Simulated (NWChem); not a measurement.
```
                          SMILES           formula       geometry optimised at
-  -----------------------------  ----------------  --------------------------
A  [F][W]([F])([F])([F])([F])[F]               WF6               PBE0/def2-SVP
B                  [SiH3][Ge][I]  GeSiH3I, singlet               PBE0/def2-SVP
C                  C=C(F)[SiH2]O          C2H5FOSi  B3LYP/6-31G* (spherical d)
D                         C(CO)O            C2H6O2               PBE0/def2-SVP
```

**Question.** Rank by dipole moment, lowest first, as NWChem gives it at M05-2X/def2-SVP; def2 core potentials past Kr. Flexible species stand in one conformer each, which need not be the lowest.

**Answer.** A (0.00 D), C (0.32 D), B (1.70 D), D (2.70 D)
